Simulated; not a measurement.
# An O vacancy in corundum Al2O3, 119 atoms, charge 0, part 4 of 4

unnamed code, PAW.

## Step 5: HSE06 single point

in.yaml reads:

```yaml
crystal:
  lattice:
    - [9.547862, 0.000000, 0.000000]
    - [-4.773931, 8.268691, 0.000000]
    - [0.000000, 0.000000, 13.013576]
  atoms:
    - { symbol: Al, position: [0.332957, 0.165844, 0.185346] }
    - { symbol: Al, position: [0.332997, 0.666103, 0.185092] }
    - { symbol: Al, position: [0.833109, 0.165747, 0.185263] }
    - { symbol: Al, position: [0.832930, 0.666053, 0.185224] }
    - { symbol: Al, position: [0.166606, 0.332991, 0.018498] }
    - { symbol: Al, position: [0.166605, 0.833389, 0.019242] }
    - { symbol: Al, position: [0.666755, 0.333342, 0.018939] }
    - { symbol: Al, position: [0.666352, 0.833130, 0.019558] }
    - { symbol: Al, position: [0.166356, 0.332529, 0.314619] }
    - { symbol: Al, position: [0.167535, 0.833141, 0.314460] }
    - { symbol: Al, position: [0.665660, 0.330948, 0.313526] }
    - { symbol: Al, position: [0.665521, 0.831642, 0.314408] }
    - { symbol: Al, position: [0.168177, 0.335353, 0.518583] }
    - { symbol: Al, position: [0.166037, 0.833917, 0.520044] }
    - { symbol: Al, position: [0.662347, 0.326594, 0.519335] }
    - { symbol: Al, position: [0.668774, 0.824639, 0.522268] }
    - { symbol: Al, position: [0.999770, 0.000539, 0.351579] }
    - { symbol: Al, position: [0.001457, 0.498052, 0.350824] }
    - { symbol: Al, position: [0.499609, 0.997746, 0.352729] }
    - { symbol: Al, position: [0.498510, 0.498616, 0.350244] }
    - { symbol: Al, position: [0.999732, 0.999354, 0.147815] }
    - { symbol: Al, position: [0.999544, 0.499299, 0.147478] }
    - { symbol: Al, position: [0.499924, 0.999702, 0.148247] }
    - { symbol: Al, position: [0.499553, 0.499572, 0.147189] }
    - { symbol: Al, position: [0.002177, 0.005940, 0.647485] }
    - { symbol: Al, position: [0.998441, 0.499000, 0.646713] }
    - { symbol: Al, position: [0.499395, 0.997133, 0.648175] }
    - { symbol: Al, position: [0.510016, 0.507807, 0.644531] }
    - { symbol: Al, position: [0.001029, 0.001809, 0.853197] }
    - { symbol: Al, position: [0.000810, 0.499627, 0.852318] }
    - { symbol: Al, position: [0.500276, 0.000218, 0.852137] }
    - { symbol: Al, position: [0.500254, 0.501060, 0.852366] }
    - { symbol: Al, position: [0.335660, 0.169173, 0.684964] }
    - { symbol: Al, position: [0.331126, 0.664869, 0.685472] }
    - { symbol: Al, position: [0.832584, 0.166430, 0.685842] }
    - { symbol: Al, position: [0.841325, 0.671378, 0.695432] }
    - { symbol: Al, position: [0.332527, 0.166291, 0.480934] }
    - { symbol: Al, position: [0.332596, 0.667776, 0.481249] }
    - { symbol: Al, position: [0.832592, 0.163386, 0.481695] }
    - { symbol: Al, position: [0.836290, 0.661104, 0.471324] }
    - { symbol: Al, position: [0.333692, 0.166963, 0.981477] }
    - { symbol: Al, position: [0.333245, 0.666645, 0.981651] }
    - { symbol: Al, position: [0.833446, 0.166882, 0.981403] }
    - { symbol: Al, position: [0.833204, 0.666669, 0.981515] }
    - { symbol: Al, position: [0.168136, 0.334946, 0.814029] }
    - { symbol: Al, position: [0.169772, 0.834720, 0.815874] }
    - { symbol: Al, position: [0.665592, 0.332134, 0.815174] }
    - { symbol: Al, position: [0.666232, 0.834059, 0.816486] }
    - { symbol: O, position: [0.152770, 0.999424, 0.250204] }
    - { symbol: O, position: [0.152498, 0.499164, 0.249613] }
    - { symbol: O, position: [0.653039, 0.999381, 0.250188] }
    - { symbol: O, position: [0.652278, 0.497780, 0.248696] }
    - { symbol: O, position: [0.333226, 0.013418, 0.083607] }
    - { symbol: O, position: [0.332578, 0.513068, 0.083091] }
    - { symbol: O, position: [0.833272, 0.013863, 0.083482] }
    - { symbol: O, position: [0.833641, 0.513645, 0.083295] }
    - { symbol: O, position: [0.999904, 0.152468, 0.249927] }
    - { symbol: O, position: [0.999531, 0.652471, 0.250352] }
    - { symbol: O, position: [0.499312, 0.151300, 0.249811] }
    - { symbol: O, position: [0.498763, 0.651684, 0.248264] }
    - { symbol: O, position: [0.346282, 0.346119, 0.249615] }
    - { symbol: O, position: [0.346830, 0.846093, 0.250012] }
    - { symbol: O, position: [0.846896, 0.346034, 0.249397] }
    - { symbol: O, position: [0.847622, 0.847422, 0.249107] }
    - { symbol: O, position: [0.180157, 0.166215, 0.083324] }
    - { symbol: O, position: [0.180038, 0.666344, 0.083338] }
    - { symbol: O, position: [0.680270, 0.166460, 0.083369] }
    - { symbol: O, position: [0.680550, 0.666349, 0.083345] }
    - { symbol: O, position: [0.181353, 0.015847, 0.583313] }
    - { symbol: O, position: [0.177341, 0.512985, 0.582877] }
    - { symbol: O, position: [0.680633, 0.010888, 0.583985] }
    - { symbol: O, position: [0.166518, 0.180295, 0.416554] }
    - { symbol: O, position: [0.165132, 0.679878, 0.416365] }
    - { symbol: O, position: [0.666024, 0.178266, 0.416755] }
    - { symbol: O, position: [0.668113, 0.679985, 0.408999] }
    - { symbol: O, position: [0.012936, 0.331705, 0.416112] }
    - { symbol: O, position: [0.013321, 0.834287, 0.417362] }
    - { symbol: O, position: [0.512855, 0.331750, 0.415305] }
    - { symbol: O, position: [0.513781, 0.831864, 0.416551] }
    - { symbol: O, position: [0.014350, 0.181397, 0.916920] }
    - { symbol: O, position: [0.013399, 0.680304, 0.916343] }
    - { symbol: O, position: [0.513733, 0.180211, 0.916788] }
    - { symbol: O, position: [0.513398, 0.680991, 0.918458] }
    - { symbol: O, position: [0.999630, 0.347550, 0.750392] }
    - { symbol: O, position: [0.003521, 0.850955, 0.751761] }
    - { symbol: O, position: [0.502872, 0.348867, 0.748873] }
    - { symbol: O, position: [0.499050, 0.846175, 0.750690] }
    - { symbol: O, position: [0.485786, 0.318869, 0.083266] }
    - { symbol: O, position: [0.485878, 0.819653, 0.083657] }
    - { symbol: O, position: [0.986223, 0.319312, 0.083125] }
    - { symbol: O, position: [0.986410, 0.819133, 0.083436] }
    - { symbol: O, position: [0.483748, 0.160668, 0.582619] }
    - { symbol: O, position: [0.477019, 0.666269, 0.583368] }
    - { symbol: O, position: [0.987872, 0.171753, 0.583896] }
    - { symbol: O, position: [0.985644, 0.666608, 0.583416] }
    - { symbol: O, position: [0.335506, 0.321599, 0.582855] }
    - { symbol: O, position: [0.330883, 0.819655, 0.583868] }
    - { symbol: O, position: [0.831714, 0.317325, 0.583508] }
    - { symbol: O, position: [0.730366, 0.666403, 0.583361] }
    - { symbol: O, position: [0.319164, 0.486472, 0.416070] }
    - { symbol: O, position: [0.318518, 0.985221, 0.416382] }
    - { symbol: O, position: [0.819012, 0.481792, 0.414824] }
    - { symbol: O, position: [0.820300, 0.983783, 0.417837] }
    - { symbol: O, position: [0.320016, 0.333335, 0.916566] }
    - { symbol: O, position: [0.319708, 0.833607, 0.917138] }
    - { symbol: O, position: [0.819729, 0.333340, 0.916611] }
    - { symbol: O, position: [0.820879, 0.834925, 0.918042] }
    - { symbol: O, position: [0.347682, 0.000983, 0.750539] }
    - { symbol: O, position: [0.348222, 0.500784, 0.750160] }
    - { symbol: O, position: [0.847445, 0.000999, 0.751442] }
    - { symbol: O, position: [0.845451, 0.498450, 0.749435] }
    - { symbol: O, position: [0.154045, 0.154484, 0.749869] }
    - { symbol: O, position: [0.151686, 0.652935, 0.750390] }
    - { symbol: O, position: [0.652719, 0.152382, 0.750329] }
    - { symbol: O, position: [0.654421, 0.652655, 0.757759] }
    - { symbol: O, position: [0.167137, 0.486613, 0.916715] }
    - { symbol: O, position: [0.167224, 0.986701, 0.917220] }
    - { symbol: O, position: [0.666541, 0.485237, 0.917612] }
    - { symbol: O, position: [0.666533, 0.986523, 0.917142] }
  symmetry: { detect: false }
kpoints:
  mp_grid: { grid: [1, 1, 1], shift: [0.25, 0.25, 0.25] }
hamiltonian:
  xc: hse06
scf:
  occupations: { method: fermi_dirac, width: 0.01 }
output:
  forces: true
  eigenvalues: true
  populations: true
  eigenstates: { kpoints: [[0.25, 0.25, 0.25]], e_range: [-6.0, 6.0], localisation: true }
```

Launch:

```console
dft run in.yaml --threads 4 --pin off --max-ram 42750MiB --runs-dir r --events-out ev --progress --plain --backend cuda --devices 0, --max-vram 37GiB
```

Standard output:

```text
Pseudopotentials: kind: paw
Functional definition: HSE06
  parameter a = 0.25
  parameter omega = 0.11/bohr
  exchange = pbe_x - a*pbe_x_sr(omega) + a*exact_x_sr(omega)
  correlation = pbe_c
Crystal: 119 atoms, lattice volume = 1027.400 Å³
Basis set: ecut = 420 eV, 20023 PW (Γ), exchange–correlation on 128×128×180 points (8 copies of the dense FFT grid, shifted against one another)
Bands: 404, of which v1, the nominal top of the filled ones, is band 285 counted from 1 (284 counted from 0)
Symmetry: 1 space group operations
k-points: 1
Non-local potential: Al, projectors of the file, l = 0: 2, l = 1: 2, l = 2: 1
Non-local potential: O, projectors of the file, l = 0: 2, l = 1: 2, l = 2: 1
PAW form: soft (Blöchl's): semilocal exchange-correlation on the pseudo side does not see the compensation charge
PAW frozen core: Al, regenerated for the run's functional, and the local potential with it (the file was generated under x = pbe(κ = 0.804, μ = 0.2195149727645171), c = pbe(β = 0.06672455060314922))
PAW frozen core: O, regenerated for the run's functional, and the local potential with it (the file was generated under x = pbe(κ = 0.804, μ = 0.2195149727645171), c = pbe(β = 0.06672455060314922))
PAW one-centre angular grid: Al, 110 points (default); XC on 64 Gauss nodes
PAW one-centre angular grid: O, 110 points (default); XC on 96 Gauss nodes
Initial density: superposition of atomic densities (neutral atoms: chi_scale 0, normalization atom), corrected by the library's trained network
Initial wavefunctions: pseudopotential atomic-orbital guess
Functional: x = pbe(κ = 0.804, μ = 0.2195149727645171), c = pbe(β = 0.06672455060314922), warm-up for x = pbe(κ = 0.804, μ = 0.2195149727645171) + 0.25 (exact − pbe) at short range (hse, ω = 0.20786987370883472 Å⁻¹), c = pbe(β = 0.06672455060314922); HSE06 as pw.x's `hse` composes it (authors' and Libxc's form: `xc: wpbeh`)
SCF iter   1: F=—  HF=-66259.735375 eV  |F-HF|=—  |Δ(HF+E_count)|=         —  Δρ=5.11e-3  dr2=7.91e-1  ethr=1.77e-3  ⟨swp⟩=14.0  Hψ=2451  notcnv=0
preconditioner: auto → none  [insulator: Δε(μ)=1.030 eV  Ē_g=17.322 eV  σ=0.010 eV  W_gap=1.00  n_scr=250 (ndim 8)  ℏωp=27.7 eV  f_vac=0.000  D(μ)=0.00/eV (n_scr^D=0)]
SCF iter   2: F=—  HF=-66259.540250 eV  |F-HF|=—  |Δ(HF+E_count)|=   1.95e-1  Δρ=2.65e-3  dr2=1.19e-1  ethr=1.39e-4  ⟨swp⟩=8.0  Hψ=1135  notcnv=0  defer=9
SCF iter   3: F=—  HF=-66259.516400 eV  |F-HF|=—  |Δ(HF+E_count)|=   2.38e-2  Δρ=8.29e-4  dr2=1.41e-2  ethr=2.09e-5  ⟨swp⟩=12.0  Hψ=1327  notcnv=0  defer=10
SCF iter   4: F=—  HF=-66259.514544 eV  |F-HF|=—  |Δ(HF+E_count)|=   1.86e-3  Δρ=4.15e-4  dr2=5.59e-3  ethr=2.47e-6  ⟨swp⟩=7.0  Hψ=1330  notcnv=0  defer=35
SCF iter   5: F=—  HF=-66259.515089 eV  |F-HF|=—  |Δ(HF+E_count)|=   5.44e-4  Δρ=5.10e-4  dr2=1.16e-2  ethr=9.81e-7  ⟨swp⟩=7.0  Hψ=945  notcnv=0  defer=22
iter 6 solved again at ethr=6.66e-9 eV; its pass at ethr=9.81e-7 eV (dr2=3.80e-5 eV) is discarded
SCF iter   6: F=-66259.513941 eV  HF=-66259.513957 eV  |F-HF|=1.62e-5  |Δ(HF+E_count)|=   1.13e-3  Δρ=7.91e-5  dr2=3.92e-5  ethr=6.66e-9  ⟨swp⟩=6.0  Hψ=1804  notcnv=0  defer=12
SCF 1 stopped early in 6 iterations: F = -66259.513941 eV  dr2 = 3.92e-5
Initial density: handed on by an earlier stage of this run
Initial wavefunctions: those handed on with the density
Functional: x = pbe(κ = 0.804, μ = 0.2195149727645171) + 0.25 (exact − pbe) at short range (hse, ω = 0.20786987370883472 Å⁻¹), c = pbe(β = 0.06672455060314922); HSE06 as pw.x's `hse` composes it (authors' and Libxc's form: `xc: wpbeh`)
Exchange kernel: α = 0.2500, screened, ω = 0.2079 Å⁻¹, Wigner–Seitz truncation, v(0) = 896.8962 eV·Å³, q-mesh 1×1×1, nearest image of the exchange supercell L = 9.55 Å, pair-density grid 48×48×64, without the augmentation charges, whose exchange is taken in its separable form (sized by the pseudopotential files, 60×60×90 at the most)
Frozen-core exchange: fock
SCF iter   1: F=—  HF=-66275.801784 eV  |F-HF|=—  |Δ(HF+E_count)|=         —  Δρ=7.51e-3  dr2=3.11e-1  ethr=6.87e-8  ⟨swp⟩=17.0  Hψ=2856  notcnv=0
preconditioner: auto → none  [insulator: Δε(μ)=1.435 eV  Ē_g=19.890 eV  σ=0.010 eV  W_gap=1.00  n_scr=250 (ndim 8)  ℏωp=27.7 eV  f_vac=0.000  D(μ)=0.00/eV (n_scr^D=0)]
SCF iter   2: F=—  HF=-66275.682356 eV  |F-HF|=—  |Δ(HF+E_count)|=   1.19e-1  Δρ=3.88e-3  dr2=6.63e-2  ethr=6.87e-8  ⟨swp⟩=6.0  Hψ=1701  notcnv=0
SCF iter   3: F=—  HF=-66275.847373 eV  |F-HF|=—  |Δ(HF+E_count)|=   1.65e-1  Δρ=1.59e-3  dr2=3.86e-2  ethr=6.87e-8  ⟨swp⟩=7.0  Hψ=1824  notcnv=0
SCF iter   4: F=—  HF=-66275.860023 eV  |F-HF|=—  |Δ(HF+E_count)|=   1.27e-2  Δρ=1.95e-3  dr2=1.77e-1  ethr=6.87e-8  ⟨swp⟩=6.0  Hψ=1824  notcnv=0  recentre
SCF iter   5: F=—  HF=-66275.838761 eV  |F-HF|=—  |Δ(HF+E_count)|=   2.13e-2  Δρ=4.57e-4  dr2=7.85e-3  ethr=6.87e-8  ⟨swp⟩=6.0  Hψ=1690  notcnv=0
SCF iter   6: F=—  HF=-66275.837812 eV  |F-HF|=—  |Δ(HF+E_count)|=   9.49e-4  Δρ=9.48e-5  dr2=3.91e-4  ethr=6.87e-8  ⟨swp⟩=4.0  Hψ=905  notcnv=0
SCF iter   7: F=—  HF=-66275.839321 eV  |F-HF|=—  |Δ(HF+E_count)|=   1.51e-3  Δρ=1.63e-4  dr2=6.11e-4  ethr=2.77e-8  ⟨swp⟩=8.0  Hψ=1304  notcnv=0
SCF iter   8: F=-66275.839221 eV  HF=-66275.839228 eV  |F-HF|=6.37e-6  |Δ(HF+E_count)|=   9.33e-5  Δρ=2.21e-5  dr2=2.02e-5  ethr=2.77e-8  ⟨swp⟩=4.0  Hψ=887  notcnv=0
SCF 2 stopped early in 8 iterations: F = -66275.839221 eV  dr2 = 2.02e-5
  Residual-converged pass: ⟨swp⟩=4.0  Hψ=992  notcnv=0  max |occ|·‖R‖ = 6.5e-6 eV (tolerance 6.7e-6 eV)  dr2=1.99e-5  dr2_onsite=2.76e-7  max |Δocc| = 0.0e0
hybrid outer 1: dexx = +1.894e-1 eV, tail = 1.99e-4 eV
SCF iter   1: F=—  HF=-66275.838377 eV  |F-HF|=—  |Δ(HF+E_count)|=         —  Δρ=3.17e-5  dr2=8.48e-6  ethr=1.74e-7  ⟨swp⟩=17.0  Hψ=1317  notcnv=0
preconditioner: auto → none  [insulator: Δε(μ)=1.446 eV  Ē_g=19.879 eV  σ=0.010 eV  W_gap=1.00  n_scr=250 (ndim 8)  ℏωp=27.7 eV  f_vac=0.000  D(μ)=0.00/eV (n_scr^D=0)]
SCF iter   2: F=—  HF=-66275.838377 eV  |F-HF|=—  |Δ(HF+E_count)|=   1.07e-7  Δρ=1.39e-5  dr2=1.17e-6  ethr=1.13e-9  ⟨swp⟩=5.0  Hψ=843  notcnv=0
SCF iter   3: F=—  HF=-66275.838380 eV  |F-HF|=—  |Δ(HF+E_count)|=   2.92e-6  Δρ=1.12e-5  dr2=5.06e-6  ethr=7.15e-11  ⟨swp⟩=14.0  Hψ=1559  notcnv=0  defer=10
SCF iter   4: F=—  HF=-66275.838380 eV  |F-HF|=—  |Δ(HF+E_count)|=   4.29e-8  Δρ=1.14e-5  dr2=5.13e-6  ethr=7.15e-11  ⟨swp⟩=8.0  Hψ=1006  notcnv=0  defer=19
SCF iter   5: F=—  HF=-66275.838379 eV  |F-HF|=—  |Δ(HF+E_count)|=   1.06e-6  Δρ=1.80e-6  dr2=5.45e-7  ethr=7.15e-11  ⟨swp⟩=9.0  Hψ=1062  notcnv=0  defer=19
SCF iter   6: F=—  HF=-66275.838379 eV  |F-HF|=—  |Δ(HF+E_count)|=   5.17e-7  Δρ=8.71e-7  dr2=1.59e-7  ethr=7.97e-12  ⟨swp⟩=7.0  Hψ=1068  notcnv=0  defer=18
SCF iter   7: F=—  HF=-66275.838379 eV  |F-HF|=—  |Δ(HF+E_count)|=   1.74e-7  Δρ=9.73e-7  dr2=1.47e-8  ethr=2.02e-12 (applied; sched 1.69e-12)  ⟨swp⟩=9.0  Hψ=1087  notcnv=0  defer=11
SCF iter   8: F=-66275.838379 eV  HF=-66275.838379 eV  |F-HF|=5.24e-10  |Δ(HF+E_count)|=   3.70e-9  Δρ=2.61e-7  dr2=1.19e-9  ethr=2.10e-12 (applied; sched 1.69e-12)  ⟨swp⟩=5.0  Hψ=771  notcnv=0  defer=14
SCF 3 converged in 8 iterations: F = -66275.838379 eV  dr2 = 1.19e-9
  Residual-converged pass: ⟨swp⟩=3.0  Hψ=690  notcnv=0  max |occ|·‖R‖ = 9.9e-7 eV (tolerance 1.8e-6 eV)  dr2=1.24e-9  dr2_onsite=2.86e-11  max |Δocc| = 0.0e0
[... from here the SCF cycle lines were not kept, up to the last twenty ...]
hybrid outer 2: dexx = +2.734e-6 eV, tail = 3.04e-8 eV, Δε = 6.17e-4 eV (about 8.64e-6 eV left of the loop's levels), ΔF = 3.59e-3 eV/Å (tail 2.35e-4)
WARN: the filled states extend beyond the cell (their overlap across the Brillouin zone is 0.214, against 0 in a metal and nearly 1 for localised states). With one k-point a hybrid's gap, moments and forces can then be wrong. Use a denser k-mesh, or a larger cell for a defect
NSCF: frozen V_eff on 1 k-points
hybrid SCF converged: 2 outer / 16 inner (+6 warm-up), last move |dexx| = 2.73e-6 eV, tail = 3.04e-8 eV
Stability not checked: this state was not tested for a lower state beside it, because the functional holds exact exchange (a hybrid, or Hartree-Fock), whose exchange loop this test does not read (fock_operator; see scf.lower_state_search)
Free energy (F): -66275.838380 eV
Harris-Foulkes:  -66275.838380 eV  (|F-HF|=5.24e-10)
Internal energy: -66275.838380 eV  (E = F + TS)
E sigma→0 (E₀):  -66275.838380 eV
Fermi energy:    12.084719 eV
--- Per-component energies (eV) ---
  E_band       = -298.614426
  E_kinetic    = 14092.342599
  E_local      = -23992.622981  (includes V_loc(G=0)·N_el)
  E_nonlocal   = 3748.394842
  E_hartree    = 8976.963423
  E_xc         = -5872.105688
  E_vxc        = -6609.347135  (∫ρ·V_xc dr)
  E_exx        = -1613.605255  (= α·E_x^exact, valence–valence)
  E_paw        = -33522.054800  (= ΣΔE_a)
  E_vpaw       = -2264.276998  (= ΣTr[D̂ρ^β])
  E_aug_tail   = 0.178056  (compensation charges beyond the density's cutoff)
  E_ewald      = -28089.283017
  E_core_change = -4.045558  (= ΣΔE_core)
  E_smearing   = -0.000000  (= −TS)
  E_closure    = 0.000000  (closes the sum)
  Σ components = -66275.838380   (vs F -66275.838380, Δ=1.46e-11)
--- Forces (eV/Å), atoms counted from 1 ---
  atom   1  Al    -0.00345012    -0.00125838    -0.03522689
  atom   2  Al     0.00798031    -0.00067123    -0.03187122
[... 12 atoms left out ...]
  atom  15  Al     0.07323114    -0.18565883    -0.12432699
  atom  16  Al    -0.09176869    -0.03475431    -0.06352554
[... 8 atoms left out ...]
  atom  25  Al     0.07003124     0.18988921     0.13006531
[... 2 atoms left out ...]
  atom  28  Al    -0.08842452     0.03515787     0.06255069
[... 7 atoms left out ...]
  atom  36  Al    -0.04558581    -0.01579076    -0.08508840
[... 3 atoms left out ...]
  atom  40  Al    -0.04483083     0.01590243     0.08518247
[... 34 atoms left out ...]
  atom  75  O     -0.01917040    -0.02043011    -0.02079828
[... 9 atoms left out ...]
  atom  85  O     -0.03562334    -0.07771908    -0.03770797
[... 9 atoms left out ...]
  atom  95  O      0.02563281    -0.00099361    -0.00076212
[... 3 atoms left out ...]
  atom  99  O      0.21764323     0.00432461     0.00040077
[... 2 atoms left out ...]
  atom 102  O     -0.03516283     0.07887155     0.03563487
[... 12 atoms left out ...]
  atom 115  O     -0.01850582     0.02054714     0.02070167
[... 4 atoms left out ...]
  max |Σ_I F_I| component: 6.04e-5 eV/Å
--- Band table (eV) ---
  k-point 0: bands = [... 273 lower levels ..., "5.9214", "5.9374", "5.9628", "5.9810", "6.0314", "6.0546", "6.0870", "6.1053", "6.1406", "6.1555", "6.2191", "11.3616", "12.8079", "15.4383", "15.6787", "15.8408", "16.0611", "16.3310", "16.4042", "16.5176", "16.8691", "16.9828", "17.2380", "17.4329", ... 107 higher levels ...]
--- Löwdin populations: 119 sites ---
  site symbol       q [e]
     0     Al      1.6606
     1     Al      1.6598
[... 12 atoms left out ...]
    14     Al      1.9215
[... 12 atoms left out ...]
    27     Al      1.7744
[... 7 atoms left out ...]
    35     Al      1.6504
[... 3 atoms left out ...]
    39     Al      1.6506
[... 34 atoms left out ...]
    74      O      6.8363
[... 19 atoms left out ...]
    94      O      6.8340
[... 3 atoms left out ...]
    98      O      6.8067
[... 2 atoms left out ...]
   101      O      6.8231
[... 12 atoms left out ...]
   114      O      6.8363
[... 4 atoms left out ...]
  spilling = 0.008366 (of n_electrons = 570.000000)
```

It took 46 s on 1 × NVIDIA H100 80GB HBM3 with 4 threads of AMD EPYC 7R13, shared host; peak host memory 3.3 GiB.

The program warns that the k points sampled are too few to trust the gap.

Spacing of the frontier levels at the single k point (¼, ¼, ¼): 1.45 eV (11.362 to 12.808 eV).

Frontier states and how far they spread:

```csv
level (eV),spin,filling,atoms sharing it,main element,its share,largest atom
0.00,both,2.00,11.8,Al,0.55,Al15 (0.16)
1.45,both,0.00,9.2,Al,0.53,Al25 (0.20)
```

## Step 6: Outcome

What follows sums up all 4 parts.

```
                   level        time  top filled to lowest empty (eV)
      PBEsol, relaxation   9 s (GPU)                             4.38
                   HSE06  40 s (GPU)                             5.69
HSE06, at the band's top  46 s (GPU)                             1.45
```

```
                   quantity                             value
                 relaxation  5 recorded steps, 1.37 eV gained
              largest shift                     0.11 Å (Al28)
barrier forwards, backwards                     3.77, 3.77 eV
                       jump                       O by 2.50 Å
            band iterations                                 7
    top less start by HSE06                           4.26 eV
```

**What this shows.** The relaxation lowers the energy by 1.37 eV; the largest shift is 0.11 Å (Al28). The PBEsol barrier is 3.77 eV forwards and 3.77 eV back, about 146 times kT at 300 K. The cell's size and k points aren't converged for it. The top is a first-order saddle. On the same two geometries HSE06 gives 4.26 eV. At the same k points, PBEsol gives a spacing 1.31 eV smaller than the 5.69 eV of HSE06. In a defect cell this spacing can involve defect levels, so it need not be the gap.
